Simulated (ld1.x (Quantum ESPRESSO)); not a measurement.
# Pseudopotential generation for Sm: PAW, PBE

Task: generate the file, and judge it by its errors in other configurations, its logarithmic derivatives, its ghosts and its cutoff.

Method: ld1.x (Quantum ESPRESSO) 7.5, PBE, fully relativistic.

## (1) Starting point

Typed settings, in words:

```
element                 : samarium (Sm, Z = 62)
type                    : PAW
frozen core             : [Kr]
valence charge          : 26
reference configuration : 4d10 4f6 5s2 5p6 5d0 6s1 6p0 (charge +1)
partial waves           : 5s (bound): rcut 1.90, rcutus 2.60 bohr; 6s (bound): rcut 1.90, rcutus 2.60 bohr; 5p (bound): rcut 2.50, rcutus 3.35 bohr; 6p (bound, empty): rcut 2.50, rcutus 3.35 bohr; 4d (bound): rcut 0.90, rcutus 0.95 bohr; 5d (bound, empty): rcut 0.90, rcutus 0.95 bohr; 4f (bound): rcut 0.80, rcutus 1.10 bohr; 4f channel at 0.5 Ry: rcut 0.80, rcutus 1.10 bohr
local potential         : all-electron potential smoothed inside 2.10 bohr (lloc = -1)
core correction         : a·sin(br)/r model core inside 0.60 bohr
augmentation charge     : BESSEL, radius 0.60 bohr
```

The outer shells as boxes (Hund's rule for the drawing; the calculation is spin-unpolarised):

```
[Kr] core
4d [↑↓][↑↓][↑↓][↑↓][↑↓]
4f [↑ ][↑ ][↑ ][↑ ][↑ ][↑ ][  ]
5s [↑↓]
5p [↑↓][↑↓][↑↓]
5d [  ][  ][  ][  ][  ]
6s [↑ ]
6p [  ][  ][  ]
```

The nodes and maxima of the atom's own shells, from an earlier all-electron run, set the scale for the radii.

All-electron outer shells of the reference configuration (PBE, scalar-relativistic, ld1.x):

```json
{"shell": "4s", "level (eV)": "-338.16", "outermost node (bohr)": "0.30", "outermost maximum (bohr)": "0.54"}
{"shell": "4p", "level (eV)": "-253.55", "outermost node (bohr)": "0.30", "outermost maximum (bohr)": "0.56"}
{"shell": "4d", "level (eV)": "-134.88", "outermost node (bohr)": "0.28", "outermost maximum (bohr)": "0.59"}
{"shell": "5s", "level (eV)": "-49.43", "outermost node (bohr)": "0.69", "outermost maximum (bohr)": "1.27"}
{"shell": "5p", "level (eV)": "-29.37", "outermost node (bohr)": "0.74", "outermost maximum (bohr)": "1.43"}
{"shell": "4f", "level (eV)": "-8.56", "outermost node (bohr)": "–", "outermost maximum (bohr)": "0.61"}
{"shell": "6s", "level (eV)": "-8.42", "outermost node (bohr)": "1.69", "outermost maximum (bohr)": "3.44"}
{"shell": "5d", "level (eV)": "-7.20", "outermost node (bohr)": "0.84", "outermost maximum (bohr)": "2.09"}
{"shell": "6p", "level (eV)": "-5.31", "outermost node (bohr)": "2.02", "outermost maximum (bohr)": "4.36"}
```

## (2) Generation

Sm.in

```
 &input
   title='Sm', zed=62., rel=2, dft='PBE', iswitch=3,
   config='[Xe] 4f6 5d0 6s1 6p0', rel_dist='average',
   nld=7, rlderiv=3.65, eminld=-12.0, emaxld=5.0, deld=0.04
 /
 &inputp
   pseudotype=3, lpaw=.true., tm=.true., lloc=-1, rcloc=2.10,
   nlcc=.true., rcore=0.60,
   which_augfun='BESSEL', rmatch_augfun=0.60,
   file_pseudopw='Sm.UPF', file_wfcaegen='ae.wfc', file_wfcncgen='nc.wfc', file_beta='beta', file_chi='chi', file_wfcusgen='us.wfc'
 /
8
5S  1  0   2.00   0.00  1.90  2.60  0.0
6S  2  0   1.00   0.00  1.90  2.60  0.0
5P  2  1   6.00   0.00  2.50  3.35  0.0
6P  3  1   0.00   0.00  2.50  3.35  0.0
4D  3  2  10.00   0.00  0.90  0.95  0.0
5D  4  2   0.00   0.00  0.90  0.95  0.0
4F  4  3   6.00   0.00  0.80  1.10  0.0
4F  4  3   0.00   0.50  0.80  1.10  0.0
 &test
   configts(1)='4d10 4f6 5s2 5p6 5d0 6s1 6p0'
 /
```

The run is started by

```bash
ld1.x < Sm.in > Sm.out
```

Output in Sm.out (without the banner and most projector matrices):

```text
     Program LD1 v.7.5
     --------------------------- All-electron run ----------------------------

     Sm
     dirac relativistic calculation

     atomic number is 62.00
     dft =PBE   lsd =0 sic =0 latt =0  beta=0.20 tr2=1.0E-14
     Exchange-correlation= PBE
                           (   1   4   3   4   0   0   0)
     mesh =1259 r(mesh) =  99.27220 a.u. xmin = -7.00 dx = 0.01250
     1 Ry =  13.60569312 eV, c = 137.03599908

     n l j   nl                  e(Ry)          e(Ha)          e(eV)
     Spin orbit split results
     1 0 0.5 1S 1( 2.00)     -3427.9816     -1713.9908    -46640.0659
     2 0 0.5 2S 1( 2.00)      -560.2668      -280.1334     -7622.8180
     2 1 0.5 2P 1( 2.00)      -531.0361      -265.5181     -7225.1144
     2 1 1.5 2P 1( 4.00)      -486.7258      -243.3629     -6622.2414
     3 0 0.5 3S 1( 2.00)      -123.0981       -61.5491     -1674.8350
     3 1 0.5 3P 1( 2.00)      -110.5289       -55.2645     -1503.8229
     3 1 1.5 3P 1( 4.00)      -101.5563       -50.7781     -1381.7436
     4 0 0.5 4S 1( 2.00)       -24.8179       -12.4090      -337.6652
     4 1 0.5 4P 1( 2.00)       -20.0001       -10.0001      -272.1152
     4 1 1.5 4P 1( 4.00)       -18.0311        -9.0155      -245.3252
     3 2 1.5 3D 1( 4.00)       -79.7773       -39.8887     -1085.4255
     3 2 2.5 3D 1( 6.00)       -77.8287       -38.9144     -1058.9136
     5 0 0.5 5S 1( 2.00)        -3.6276        -1.8138       -49.3565
     5 1 0.5 5P 1( 2.00)        -2.3406        -1.1703       -31.8449
     5 1 1.5 5P 1( 4.00)        -2.0809        -1.0405       -28.3122
     4 2 1.5 4D 1( 4.00)       -10.1084        -5.0542      -137.5321
     4 2 2.5 4D 1( 6.00)        -9.7567        -4.8784      -132.7472
     4 3 2.5 4F 1( 2.57)        -0.6513        -0.3257        -8.8619
     4 3 3.5 4F 1( 3.43)        -0.6115        -0.3058        -8.3200
     5 2 1.5 5D 1( 0.00)        -0.5393        -0.2696        -7.3371
     5 2 2.5 5D 1( 0.00)        -0.5224        -0.2612        -7.1073
     6 0 0.5 6S 1( 1.00)        -0.6186        -0.3093        -8.4171
     6 1 0.5 6P 1( 0.00)        -0.4066        -0.2033        -5.5316
     6 1 1.5 6P 1( 0.00)        -0.3832        -0.1916        -5.2140
     Averaged results
     1 0     1S 1( 2.00)     -3427.9816     -1713.9908    -46640.0659
     2 0     2S 1( 2.00)      -560.2668      -280.1334     -7622.8180
     2 1     2P 1( 6.00)      -501.4959      -250.7479     -6823.1991
     3 0     3S 1( 2.00)      -123.0981       -61.5491     -1674.8350
     3 1     3P 1( 6.00)      -104.5472       -52.2736     -1422.4367
     4 0     4S 1( 2.00)       -24.8179       -12.4090      -337.6652
     4 1     4P 1( 6.00)       -18.6874        -9.3437      -254.2552
     3 2     3D 1(10.00)       -78.6081       -39.3041     -1069.5183
     5 0     5S 1( 2.00)        -3.6276        -1.8138       -49.3565
     5 1     5P 1( 6.00)        -2.1675        -1.0837       -29.4897
     4 2     4D 1(10.00)        -9.8974        -4.9487      -134.6612
     4 3     4F 1( 6.00)        -0.6286        -0.3143        -8.5522
     5 2     5D 1( 0.00)        -0.5291        -0.2646        -7.1992
     6 0     6S 1( 1.00)        -0.6186        -0.3093        -8.4171
     6 1     6P 1( 0.00)        -0.3910        -0.1955        -5.3199

     final scf error:  9.1E-15 reached in  27 iterations

     Etot =  -20868.583789 Ry,  -10434.291895 Ha, -283931.546950 eV

     Ekin =   22630.554995 Ry,   11315.277497 Ha,  307904.386463 eV
     Encl =  -51109.739111 Ry,  -25554.869556 Ha, -695383.425942 eV
     Eh   =    8083.075690 Ry,    4041.537845 Ha,  109975.847323 eV
     Exc  =    -472.475363 Ry,    -236.237681 Ha,   -6428.354793 eV

     normalization and overlap integrals

     s(1S/1S) =  1.000000  <r> =   0.0227  <r2> =    0.0007  r(max) =   0.0144
     s(2S/2S) =  1.000000  <r> =   0.0965  <r2> =    0.0110  r(max) =   0.0819
     s(2P/2P) =  1.000000  <r> =   0.0807  <r2> =    0.0080  r(max) =   0.0630
     s(2P/2P) =  1.000000  <r> =   0.0874  <r2> =    0.0093  r(max) =   0.0679
     s(3S/3S) =  1.000000  <r> =   0.2545  <r2> =    0.0742  r(max) =   0.2341
     s(3P/3P) =  1.000000  <r> =   0.2442  <r2> =    0.0693  r(max) =   0.2199
     s(3P/3P) =  1.000000  <r> =   0.2569  <r2> =    0.0765  r(max) =   0.2341
     s(4S/4S) =  1.000000  <r> =   0.5791  <r2> =    0.3787  r(max) =   0.5408
     s(4P/4P) =  1.000000  <r> =   0.5933  <r2> =    0.4007  r(max) =   0.5476
     s(4P/4P) =  1.000000  <r> =   0.6222  <r2> =    0.4404  r(max) =   0.5686
     s(3D/3D) =  1.000000  <r> =   0.2286  <r2> =    0.0616  r(max) =   0.1869
     s(3D/3D) =  1.000000  <r> =   0.2326  <r2> =    0.0636  r(max) =   0.1893
     s(5S/5S) =  1.000000  <r> =   1.4104  <r2> =    2.2389  r(max) =   1.2654
     s(5P/5P) =  1.000000  <r> =   1.5921  <r2> =    2.8801  r(max) =   1.3811
     s(5P/5P) =  1.000000  <r> =   1.6871  <r2> =    3.2368  r(max) =   1.4519
     s(4D/4D) =  1.000000  <r> =   0.6648  <r2> =    0.5133  r(max) =   0.5830
     s(4D/4D) =  1.000000  <r> =   0.6752  <r2> =    0.5293  r(max) =   0.5903
     s(4F/4F) =  1.000000  <r> =   0.9966  <r2> =    1.3684  r(max) =   0.6129
     s(4F/4F) =  1.000000  <r> =   1.0157  <r2> =    1.4314  r(max) =   0.6129
     s(5D/5D) =  1.000000  <r> =   2.7919  <r2> =    9.3411  r(max) =   2.0603
     s(5D/5D) =  1.000000  <r> =   2.8610  <r2> =    9.8079  r(max) =   2.1125
     s(6S/6S) =  1.000000  <r> =   3.9119  <r2> =   17.1997  r(max) =   3.4396
     s(6P/6P) =  1.000000  <r> =   4.8414  <r2> =   26.3715  r(max) =   4.2540
     s(6P/6P) =  1.000000  <r> =   5.0673  <r2> =   28.8471  r(max) =   4.4166

     ------------------------ End of All-electron run ------------------------

     --------------------- Generating PAW atomic setup --------------------

      Generating local potential from pseudized AE potential:
      Matching radius rcloc =   2.1000

      Local pseudo, rcloc= 2.112 Estimated cut-off energy=     5.44 Ry

      Computing core charge for nlcc:

       r > 0.61 : true rho core
       r < 0.61 : rho core = a sin(br)/r    a=  42.50  b=   3.91

      Integrated core pseudo-charge :  10.53

     Fully relativistic calculation: |psi|^2

     Wfc 5S LC norm =  0.99976039 SC norm =  0.00023960 missing  0.00000001
     Speed at rcutus      0.347 a.u.,  v/c =  0.002532,  (v/c)^2 = -0.00000641

     Wfc 6S LC norm =  0.99996790 SC norm =  0.00003042 missing  0.00000168
     Speed at rcutus      0.476 a.u.,  v/c =  0.003474,  (v/c)^2 =  0.00001207

     Wfc 5P LC norm =  0.99981244 SC norm =  0.00018754 missing  0.00000002
     Speed at rcutus      0.172 a.u.,  v/c =  0.001253,  (v/c)^2 = -0.00000157

     Wfc 5P LC norm =  0.99983225 SC norm =  0.00016767 missing  0.00000008
     Speed at rcutus      0.189 a.u.,  v/c =  0.001377,  (v/c)^2 = -0.00000190

     Wfc 6P LC norm =  0.99997916 SC norm =  0.00002061 missing  0.00000023
     Speed at rcutus      0.371 a.u.,  v/c =  0.002710,  (v/c)^2 =  0.00000735

     Wfc 6P LC norm =  0.99998066 SC norm =  0.00001662 missing  0.00000271
     Speed at rcutus      0.343 a.u.,  v/c =  0.002506,  (v/c)^2 =  0.00000628

     Wfc 4D LC norm =  0.99916109 SC norm =  0.00083891 missing  0.00000000
     Speed at rcutus      1.625 a.u.,  v/c =  0.011856,  (v/c)^2 =  0.00014057

     Wfc 4D LC norm =  0.99918200 SC norm =  0.00081800 missing  0.00000000
     Speed at rcutus      1.734 a.u.,  v/c =  0.012651,  (v/c)^2 =  0.00016005

     Wfc 5D LC norm =  0.99993808 SC norm =  0.00006190 missing  0.00000003
     Speed at rcutus      0.494 a.u.,  v/c =  0.003605,  (v/c)^2 =  0.00001300

     Wfc 5D LC norm =  0.99994115 SC norm =  0.00005669 missing  0.00000216
     Speed at rcutus      0.425 a.u.,  v/c =  0.003103,  (v/c)^2 =  0.00000963

     Wfc 4F LC norm =  0.99956176 SC norm =  0.00043824 missing  0.00000000
     Speed at rcutus      2.306 a.u.,  v/c =  0.016829,  (v/c)^2 =  0.00028322

     Wfc 4F LC norm =  0.99957135 SC norm =  0.00042855 missing  0.00000010
     Speed at rcutus      2.317 a.u.,  v/c =  0.016905,  (v/c)^2 =  0.00028579
      Wfc-us  5S rcutus= 2.580  Estimated cut-off energy=     8.56 Ry
      Wfc-us  6S rcutus= 2.580  Estimated cut-off energy=    17.50 Ry
      Wfc-us  5P rcutus= 3.313  Estimated cut-off energy=     8.16 Ry
      Wfc-us  5P rcutus= 3.313  Estimated cut-off energy=     8.07 Ry
      Wfc-us  6P rcutus= 3.313  Estimated cut-off energy=     6.34 Ry
      Wfc-us  6P rcutus= 3.313  Estimated cut-off energy=    15.23 Ry
      Wfc-us  4D rcutus= 0.949  Estimated cut-off energy=   133.01 Ry
      Wfc-us  4D rcutus= 0.949  Estimated cut-off energy=   132.71 Ry
      Wfc-us  5D rcutus= 0.949  Estimated cut-off energy=   223.43 Ry
      Wfc-us  5D rcutus= 0.949  Estimated cut-off energy=   220.47 Ry
      Wfc-us  4F rcutus= 1.103  Estimated cut-off energy=   128.77 Ry
      Wfc-us  4F rcutus= 1.103  Estimated cut-off energy=   128.68 Ry
      Wfc-us  4F rcutus= 1.103  Estimated cut-off energy=   136.83 Ry
      Wfc-us  4F rcutus= 1.103  Estimated cut-off energy=   136.17 Ry

     Required augmentation: BESSEL   radius:    0.600000
     Suggested rho cutoff for augmentation: 422.04 Ry

     Estimated PAW energy =-1045.293184 Ryd

     The PAW screened D coefficients
     3.00777     3.52142     0.00000     0.00000     0.00000     0.00000
     0.00000     0.00000     0.00000     0.00000     0.00000     0.00000
     0.00000     0.00000
     3.52142     2.56642     0.00000     0.00000     0.00000     0.00000
     0.00000     0.00000     0.00000     0.00000     0.00000     0.00000
     0.00000     0.00000
     0.00000     0.00000    -1.48421     0.00000    -0.35581     0.00000
     0.00000     0.00000     0.00000     0.00000     0.00000     0.00000
     0.00000     0.00000
     0.00000     0.00000     0.00000    -1.02552     0.00000     1.09921
     0.00000     0.00000     0.00000     0.00000     0.00000     0.00000
     0.00000     0.00000
     0.00000     0.00000    -0.35581     0.00000     0.07980     0.00000
     0.00000     0.00000     0.00000     0.00000     0.00000     0.00000
     0.00000     0.00000
     0.00000     0.00000     0.00000     1.09921     0.00000     1.46902
     0.00000     0.00000     0.00000     0.00000     0.00000     0.00000
     0.00000     0.00000
     0.00000     0.00000     0.00000     0.00000     0.00000     0.00000
   -20.44468     0.00000    -4.34174     0.00000     0.00000     0.00000
     0.00000     0.00000
     0.00000     0.00000     0.00000     0.00000     0.00000     0.00000
     0.00000   -20.04982     0.00000    -4.06261     0.00000     0.00000
     0.00000     0.00000
     0.00000     0.00000     0.00000     0.00000     0.00000     0.00000
    -4.34174     0.00000    -1.85578     0.00000     0.00000     0.00000
     0.00000     0.00000
     0.00000     0.00000     0.00000     0.00000     0.00000     0.00000
     0.00000    -4.06261     0.00000    -1.55021     0.00000     0.00000
     0.00000     0.00000
     0.00000     0.00000     0.00000     0.00000     0.00000     0.00000
     0.00000     0.00000     0.00000     0.00000    -7.18706     0.00000
    -4.14496     0.00000
     0.00000     0.00000     0.00000     0.00000     0.00000     0.00000
     0.00000     0.00000     0.00000     0.00000     0.00000    -7.09143
     0.00000    -4.13185
     0.00000     0.00000     0.00000     0.00000     0.00000     0.00000
     0.00000     0.00000     0.00000     0.00000    -4.14496     0.00000
    -2.41310     0.00000
     0.00000     0.00000     0.00000     0.00000     0.00000     0.00000
     0.00000     0.00000     0.00000     0.00000     0.00000    -4.13185
     0.00000    -2.42797

     The PAW descreened D coefficients (US)
    -1.19792   -11.45634     0.00000     0.00000     0.00000     0.00000
     0.00000     0.00000     0.00000     0.00000     0.00000     0.00000
     0.00000     0.00000
   -11.45634   -10.46399     0.00000     0.00000     0.00000     0.00000
     0.00000     0.00000     0.00000     0.00000     0.00000     0.00000
     0.00000     0.00000
     0.00000     0.00000    29.29653     0.00000     9.39024     0.00000
     0.00000     0.00000     0.00000     0.00000     0.00000     0.00000
     0.00000     0.00000
     0.00000     0.00000     0.00000    25.20947     0.00000   -12.97299
     0.00000     0.00000     0.00000     0.00000     0.00000     0.00000
     0.00000     0.00000
     0.00000     0.00000     9.39024     0.00000     0.89615     0.00000
     0.00000     0.00000     0.00000     0.00000     0.00000     0.00000
     0.00000     0.00000
     0.00000     0.00000     0.00000   -12.97299     0.00000   -25.55728
     0.00000     0.00000     0.00000     0.00000     0.00000     0.00000
     0.00000     0.00000
     0.00000     0.00000     0.00000     0.00000     0.00000     0.00000
   -11.05920     0.00000    -3.82295     0.00000     0.00000     0.00000
     0.00000     0.00000
     0.00000     0.00000     0.00000     0.00000     0.00000     0.00000
     0.00000   -11.17361     0.00000    -3.45428     0.00000     0.00000
     0.00000     0.00000
     0.00000     0.00000     0.00000     0.00000     0.00000     0.00000
    -3.82295     0.00000    -1.90075     0.00000     0.00000     0.00000
     0.00000     0.00000
     0.00000     0.00000     0.00000     0.00000     0.00000     0.00000
     0.00000    -3.45428     0.00000    -1.52005     0.00000     0.00000
     0.00000     0.00000
     0.00000     0.00000     0.00000     0.00000     0.00000     0.00000
     0.00000     0.00000     0.00000     0.00000     3.58956     0.00000
     2.76197     0.00000
     0.00000     0.00000     0.00000     0.00000     0.00000     0.00000
     0.00000     0.00000     0.00000     0.00000     0.00000     3.42276
     0.00000     2.64607
     0.00000     0.00000     0.00000     0.00000     0.00000     0.00000
     0.00000     0.00000     0.00000     0.00000     2.76197     0.00000
     2.10322     0.00000
     0.00000     0.00000     0.00000     0.00000     0.00000     0.00000
     0.00000     0.00000     0.00000     0.00000     0.00000     2.64607
     0.00000     2.02163

     ------------------- End of pseudopotential generation -------------------

     [... the all-electron block is printed once more ...]


     Computing logarithmic derivative in   3.63873
     Computing logarithmic derivative in   3.63873
     Computing the partial wave expansion
     R is outside the sphere for l=    0 j= 0.50
     R is outside the sphere for l=    0 j= 0.50
     R is outside the sphere for l=    1 j= 0.50
     R is outside the sphere for l=    1 j= 0.50
     R is outside the sphere for l=    1 j= 1.50
     R is outside the sphere for l=    1 j= 1.50
     R is outside the sphere for l=    2 j= 1.50
     R is outside the sphere for l=    2 j= 1.50
     R is outside the sphere for l=    2 j= 2.50
     R is outside the sphere for l=    2 j= 2.50
     R is outside the sphere for l=    3 j= 2.50
     R is outside the sphere for l=    3 j= 2.50
     R is outside the sphere for l=    3 j= 3.50
     R is outside the sphere for l=    3 j= 3.50

     ---------------------- Testing the pseudopotential ----------------------

     Sm
     dirac relativistic calculation

     atomic number is 62.00   valence charge is 26.00
     dft = SLA  PW   PBX  PBC   lsd =0 sic =0 latt =0  beta=0.20 tr2=1.0E-14
     mesh =1259 r(mesh) =  99.27220 xmin = -7.00 dx = 0.01250

     n l  j  nl             e AE (Ry)       e PS (Ry)    De AE-PS (Ry)
     3 2 1.5 4D   1( 4.00)      -10.10843      -10.10843        0.00000
     3 2 2.5 4D   1( 6.00)       -9.75674       -9.75674        0.00000
     4 3 2.5 4F   1( 2.57)       -0.65134       -0.65134        0.00000
     4 3 3.5 4F   1( 3.43)       -0.61151       -0.61151        0.00000
     1 0 0.5 5S   1( 2.00)       -3.62764       -3.62764        0.00000
     2 1 0.5 5P   1( 2.00)       -2.34055       -2.34056        0.00000
     2 1 1.5 5P   1( 4.00)       -2.08091       -2.08091        0.00000
     4 2 1.5 5D   1( 0.00)       -0.53927       -0.53926       -0.00001
     4 2 2.5 5D   1( 0.00)       -0.52238       -0.52238        0.00000
     2 0 0.5 6S   1( 1.00)       -0.61864       -0.61864        0.00000
     3 1 0.5 6P   1( 0.00)       -0.40657       -0.40657       -0.00000
     3 1 1.5 6P   1( 0.00)       -0.38322       -0.38322       -0.00000

     eps = 9.7E-15  iter =  9

     Etot =  -20868.583789 Ry,  -10434.291895 Ha, -283931.546950 eV
     Etotps = -1045.293167 Ry,    -522.646584 Ha,  -14221.938056 eV

     Ekin =     946.116369 Ry,     473.058184 Ha,   12872.568970 eV
     Encl =   -2047.351757 Ry,   -1023.675879 Ha,  -27855.639725 eV
     Ehrt =     528.417579 Ry,     264.208789 Ha,    7189.487416 eV
     Ecxc =    -472.475357 Ry,    -236.237679 Ha,   -6428.354716 eV
     (Ecc =     -28.335602 Ry,     -14.167801 Ha,    -385.525504 eV)

     ---------------------- End of pseudopotential test ----------------------
```

Run time: 3.6 s. Hardware: 1 thread, shared host. (Generation and the later configuration tests together.)

## (3) Transferability test

Sm.test.in

```
 &input
   title='Sm', zed=62., rel=2, dft='PBE', iswitch=2,
   config='[Xe] 4f6 5d0 6s1 6p0', rel_dist='average'
 /
 &test
   file_pseudo='Sm.UPF', nconf=8,
   configts(1)='4d10 4f6 5s2 5p6 5d0 6s1 6p0',
   configts(2)='4d10 4f6 5s2 5p6 5d0 6s2 6p0',
   configts(3)='4d10 4f6 5s2 5p6 5d0 6s0 6p0',
   configts(4)='4d10 4f5 5s2 5p6 5d0 6s0 6p0',
   configts(5)='4d10 4f4 5s2 5p6 5d0 6s0 6p0',
   configts(6)='4d9 4f6 5s2 5p6 5d0 6s2 6p0',
   configts(7)='4d10 4f5 5s2 5p6 5d1 6s1 6p0',
   configts(8)='4d10 4f6 5s1 5p6 5d0 6s2 6p0'
 /
```

The run is started by

```bash
ld1.x < Sm.test.in > Sm.test.out
```

Sm.test.out, the pseudopotential blocks:

```text
     ---------------------- Testing the pseudopotential ----------------------

     Sm
     dirac relativistic calculation

     atomic number is 62.00   valence charge is 26.00
     dft =SLA  PW   PBX  PBC   lsd =0 sic =0 latt =0  beta=0.20 tr2=1.0E-14
     mesh =1259 r(mesh) =  99.27220 xmin = -7.00 dx = 0.01250

     n l  j  nl             e AE (Ry)       e PS (Ry)    De AE-PS (Ry)
     3 2 1.5 4D   1( 4.00)      -10.10843      -10.10843        0.00000
     3 2 2.5 4D   1( 6.00)       -9.75674       -9.75674        0.00000
     4 3 2.5 4F   1( 2.57)       -0.65134       -0.65134        0.00000
     4 3 3.5 4F   1( 3.43)       -0.61151       -0.61151        0.00000
     1 0 0.5 5S   1( 2.00)       -3.62764       -3.62764        0.00000
     2 1 0.5 5P   1( 2.00)       -2.34055       -2.34056        0.00000
     2 1 1.5 5P   1( 4.00)       -2.08091       -2.08091        0.00000
     4 2 1.5 5D   1( 0.00)       -0.53927       -0.53926       -0.00001
     4 2 2.5 5D   1( 0.00)       -0.52238       -0.52238        0.00000
     2 0 0.5 6S   1( 1.00)       -0.61864       -0.61864        0.00000
     3 1 0.5 6P   1( 0.00)       -0.40657       -0.40657       -0.00000
     3 1 1.5 6P   1( 0.00)       -0.38322       -0.38322       -0.00000

     eps = 3.5E-15  iter = 12

     Etot =  -20868.583789 Ry,  -10434.291895 Ha, -283931.546950 eV
     Etotps = -1045.293166 Ry,    -522.646583 Ha,  -14221.938038 eV

     Ekin =     946.116370 Ry,     473.058185 Ha,   12872.568994 eV
     Encl =   -2047.351757 Ry,   -1023.675879 Ha,  -27855.639725 eV
     Ehrt =     528.417578 Ry,     264.208789 Ha,    7189.487409 eV
     Ecxc =    -472.475357 Ry,    -236.237679 Ha,   -6428.354716 eV
     (Ecc =     -28.335602 Ry,     -14.167801 Ha,    -385.525504 eV)

     ---------------------- End of pseudopotential test ----------------------
```

7 tests gave no usable energy difference (4d10 4f6 5s2 5p6 5d0 6s2 6p0; 4d10 4f6 5s2 5p6 5d0 6s0 6p0; 4d10 4f5 5s2 5p6 5d0 6s0 6p0; 4d10 4f4 5s2 5p6 5d0 6s0 6p0; others); the test run stopped with "negative rho".

(Part 1 of 2 ends here.)
